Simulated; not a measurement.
# OsO4 on Zr (001)

This session takes Zr and sets out to adsorb OsO4 from several starts and take the binding apart.

Program: an electronic-structure code. Level of theory: DFT PBE, scalar-relativistic, plane waves, PAW. These are calculated values, not measurements.

2 further runs of the same task are left out: 2 set aside as unsound or not needed.

### 1 Starting point

Symmetry: P3m1, No. 156, trigonal system. Conventional cell: a = 3.234 Å, b = 3.234 Å, c = 23.751 Å, α = 90.00°, β = 90.00°, γ = 120.00°. Zr (site symmetry 3m) has 9 Zr at 3.19 to 3.23 Å as nearest neighbours. Zr (site symmetry 3m) is surrounded by 12 Zr at 3.19 to 3.25 Å. Around Zr (site symmetry 3m) lie 12 Zr at 3.07 to 3.25 Å. Zr (site symmetry 3m) is surrounded by 9 Zr at 3.07 to 3.23 Å.

Structure file:

```xyz
16
Lattice="6.4673 0.0000 0.0000 -3.2336 5.6008 0.0000 0.0000 0.0000 23.7512" Properties=species:S:1:pos:R:3 pbc="T T T"
Zr    1.6168    0.9335    8.0000
Zr    0.0000    3.7339    8.0000
Zr    4.8504    0.9335    8.0000
Zr    3.2336    3.7339    8.0000
Zr    0.0000    1.8669   10.5837
Zr   -1.6168    4.6673   10.5837
Zr    3.2336    1.8669   10.5837
Zr    1.6168    4.6673   10.5837
Zr    1.6168    0.9335   13.2459
Zr    0.0000    3.7339   13.2459
Zr    4.8504    0.9335   13.2459
Zr    3.2336    3.7339   13.2459
Zr    0.0000    1.8669   15.6770
Zr   -1.6168    4.6673   15.6770
Zr    3.2336    1.8669   15.6770
Zr    1.6168    4.6673   15.6770
```

Planes are indexed in the bulk's conventional cell (P6_3/mmc (No. 194)), a = 3.234 Å, b = 3.234 Å, c = 5.167 Å, α = 90.00°, β = 90.00°, γ = 120.00°.

This (001) slab, 7.8 Å thick as cut, with 16 Å of vacuum, in a 2×2 surface cell; its outer planes are Zr (top) and Zr (bottom), was relaxed beforehand with its lower half held: -66933.9385 eV, work function 4.19 eV.

### 2 OsO4, upright, over a hollow (nearest Zr) site

input.yaml

```yaml
crystal:
  lattice:
    - [6.4672522325, 0.0, 0.0]
    - [-3.2336261163, 5.600804726, 0.0]
    - [0.0, 0.0, 27.7373408189]
  atoms:
    - { symbol: Zr, position: [0.3333333333, 0.1666666667, 0.2884198616] }
    - { symbol: Zr, position: [0.3333333333, 0.6666666667, 0.2884198616] }
    - { symbol: Zr, position: [0.8333333333, 0.1666666667, 0.2884198616] }
    - { symbol: Zr, position: [0.8333333333, 0.6666666667, 0.2884198616] }
    - { symbol: Zr, position: [0.1666666667, 0.3333333333, 0.3815703534] }
    - { symbol: Zr, position: [0.1666666667, 0.8333333333, 0.3815703534] }
    - { symbol: Zr, position: [0.6666666667, 0.3333333333, 0.3815703534] }
    - { symbol: Zr, position: [0.6666666667, 0.8333333333, 0.3815703534] }
    - { symbol: Zr, position: [0.3333333333, 0.1666666667, 0.4775490149] }
    - { symbol: Zr, position: [0.3333333333, 0.6666666667, 0.4775490149] }
    - { symbol: Zr, position: [0.8333333333, 0.1666666667, 0.4775490149] }
    - { symbol: Zr, position: [0.8333333333, 0.6666666667, 0.4775490149] }
    - { symbol: Zr, position: [0.1666666667, 0.3333333333, 0.5651947945] }
    - { symbol: Zr, position: [0.1666666667, 0.8333333333, 0.5651947945] }
    - { symbol: Zr, position: [0.6666666667, 0.3333333333, 0.5651947945] }
    - { symbol: Zr, position: [0.6666666667, 0.8333333333, 0.5651947945] }
    - { symbol: Os, position: [0.4807206356, 0.5646888832, 0.6997787124] }
    - { symbol: O, position: [0.6835685356, 0.7937539812, 0.735582433] }
    - { symbol: O, position: [0.3333333333, 0.6666666667, 0.6639785971] }
    - { symbol: O, position: [0.2778727355, 0.3356237852, 0.735582433] }
    - { symbol: O, position: [0.6281254447, 0.4627228898, 0.6639785971] }
basis:
  ecutwfc: 420
kpoints:
  mp_grid: { grid: [4, 4, 1] }
hamiltonian:
  xc: pbe
scf:
  occupations: { method: gaussian, width: 0.1 }
output:
  forces: true
  eigenvalues: true
  write_density: true
  write_potential: true
  elf: true
  volumetric_format: npy
relax:
  adjacent_minimum: "off"
  f_tol: 0.04
  max_steps: 100
  constraints: [{ sites: [0, 1, 2, 3, 4, 5, 6, 7] }]
efield:
  axis: 3
  dipole_correction: true
  ramp_width: 0.04
```

Started as:

```
dft run input.yaml --threads 4 --pin off --max-ram 12288MiB --backend cpu --events-out ev --progress --plain --runs-dir out
```

Further runs follow: OsO4, tilted, over a bridge (Zr-Zr) site; the lowest end once more, with its density; the slab alone, frozen as in the lowest end; the molecules alone, frozen as adsorbed.

**Question.** What will these runs give? Wanted: OsO4: lowest end; interaction of the frozen parts; electrons moved above the midplane.

**Answer**, as computed:

| quantity | value |
| --- | --- |
| OsO4: lowest end | E_ads -11.14 eV, tilted start over bridge Zr-Zr |
| interaction of the frozen parts | -28.46 eV a cell |
| cost of deforming the slab | 1.01 eV |
| cost of deforming and crowding the molecules | 16.30 eV |
| electrons moved above the midplane | +0.562 |

**Reading.** OsO4 binds with 11.14 eV a molecule at best. In the lowest end it has come apart into O + O + OsO2. In all 2.96 electrons are rearranged, and 0.56 cross the midplane towards the molecule. Spin-orbit coupling is left out for Os. The final runs have no spin polarisation, so no magnetic state was tried and one may lie lower.

Wall-clock times, where recorded: PBE single point (3 runs, 5 to 21 atoms), 3.6 to 18 s each; PBE relaxation (3 runs, 16 to 21 atoms), 45 s to 17 min each. They ran on 4 threads of Arm Neoverse V2 or Intel Xeon 6975P-C (Granite Rapids). This isn't a like-for-like benchmark. The hosts were shared, and the program was a development build.
